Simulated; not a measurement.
# Re5B8: the cost of one run

Program: an electronic-structure code. Level of theory: DFT PBE, scalar-relativistic, plane waves, PAW. These are calculated values, not measurements.

2 further runs of the same task are left out: 2 set aside as unsound or not needed.

## (1) The system as given

The structure is hexagonal, space group P-6m2 (No. 187). The conventional cell has a = 2.910 Å, b = 2.910 Å, c = 29.994 Å, α = 90.00°, β = 90.00°, γ = 120.00°. Re (site symmetry 3m) has 4 B at 2.14 to 2.19 Å as nearest neighbours. B (site symmetry 3m) has 3 B at 1.83 Å and 4 Re at 2.19 to 2.24 Å as nearest neighbours. B (site symmetry 3m) has 3 B at 1.83 Å and 4 Re at 2.14 to 2.26 Å as nearest neighbours. Re (site symmetry 3m) has 8 B at 2.24 to 2.28 Å as nearest neighbours. Around B (site symmetry 3m) lie 3 B at 1.83 Å and 4 Re at 2.22 to 2.28 Å. Around B (site symmetry 3m) lie 3 B at 1.83 Å and 4 Re at 2.25 to 2.26 Å. Re (site symmetry -6m2) is surrounded by 8 B at 2.22 to 2.26 Å.

As a file:

```cif
data_structure
_symmetry_space_group_name_H-M 'P 1'
_symmetry_Int_Tables_number 1
_cell_length_a 2.9099
_cell_length_b 2.9099
_cell_length_c 29.9935
_cell_angle_alpha 90.000
_cell_angle_beta 90.000
_cell_angle_gamma 120.000
_cell_volume 219.94
loop_
_atom_site_label
_atom_site_type_symbol
_atom_site_fract_x
_atom_site_fract_y
_atom_site_fract_z
_atom_site_occupancy
Re1 Re 0.33333 0.66667 0.25303 1
B1 B 0.66667 0.33333 0.29999 1
B2 B 0.33333 0.66667 0.32422 1
Re2 Re 0.66667 0.33333 0.37478 1
B3 B 0.33333 0.66667 0.42595 1
B4 B 0.66667 0.33333 0.44978 1
Re3 Re 0.33333 0.66667 0.50000 1
B5 B 0.66667 0.33333 0.55022 1
B6 B 0.33333 0.66667 0.57405 1
Re4 Re 0.66667 0.33333 0.62522 1
B7 B 0.33333 0.66667 0.67578 1
B8 B 0.66667 0.33333 0.70001 1
Re5 Re 0.33333 0.66667 0.74697 1
```

Planes are indexed in the bulk's conventional cell (P6_3/mmc (No. 194)), a = 2.910 Å, b = 2.910 Å, c = 7.497 Å, α = 90.00°, β = 90.00°, γ = 120.00°.

As cut, it was a (001) slab, 15.0 Å thick as cut, with 15 Å of vacuum; its outer planes are Re (top) and Re (bottom); it was relaxed in an earlier run.

## (2) Scalar-relativistic bands

The cell repeats along c, and a dipole correction in the vacuum removes the field between the copies.

The input, input.yaml:

```yaml
crystal:
  lattice:
    - [2.9098656651, 0.0, 0.0]
    - [-1.4549328325, 2.5200175876, 0.0]
    - [0.0, 0.0, 29.9935281395]
  atoms:
    - { symbol: Re, position: [0.3333333333, 0.6666666667, 0.2530268984] }
    - { symbol: B, position: [0.6666666667, 0.3333333333, 0.2999856177] }
    - { symbol: B, position: [0.3333333333, 0.6666666667, 0.324216194] }
    - { symbol: Re, position: [0.6666666667, 0.3333333333, 0.3747837236] }
    - { symbol: B, position: [0.3333333333, 0.6666666667, 0.4259476681] }
    - { symbol: B, position: [0.6666666667, 0.3333333333, 0.4497807069] }
    - { symbol: Re, position: [0.3333333333, 0.6666666667, 0.4999999996] }
    - { symbol: B, position: [0.6666666667, 0.3333333333, 0.5502192943] }
    - { symbol: B, position: [0.3333333333, 0.6666666667, 0.5740523324] }
    - { symbol: Re, position: [0.6666666667, 0.3333333333, 0.625216275] }
    - { symbol: B, position: [0.3333333333, 0.6666666667, 0.6757838065] }
    - { symbol: B, position: [0.6666666667, 0.3333333333, 0.7000143818] }
    - { symbol: Re, position: [0.3333333333, 0.6666666667, 0.7469731017] }
basis:
  ecutwfc: 420
kpoints:
  mp_grid: { grid: [12, 12, 1] }
  band_path:
    path:
      - [0.5, 0, 0]
      - [0, 0, 0]
      - [0.3333333333333, 0.3333333333333, 0]
      - [0.5, 0, 0]
    npoints: 12
hamiltonian:
  xc: pbe
scf:
  occupations: { method: gaussian, width: 0.1 }
  n_extra_bands: 32
output:
  forces: true
  eigenvalues: true
  populations: true
  fatbands: true
  write_density: true
  write_potential: true
  elf: true
  volumetric_format: npy
efield:
  axis: 3
  dipole_correction: true
  ramp_width: 0.04
```

Launch:

```sh
dft run input.yaml --threads 2 --pin off --max-ram 5632MiB --backend cpu --events-out ev --progress --plain --runs-dir out
```

What time and memory should one allow on 2 threads of Arm Neoverse V1, shared host?

About 80 s, with a peak of 0.8 GiB.
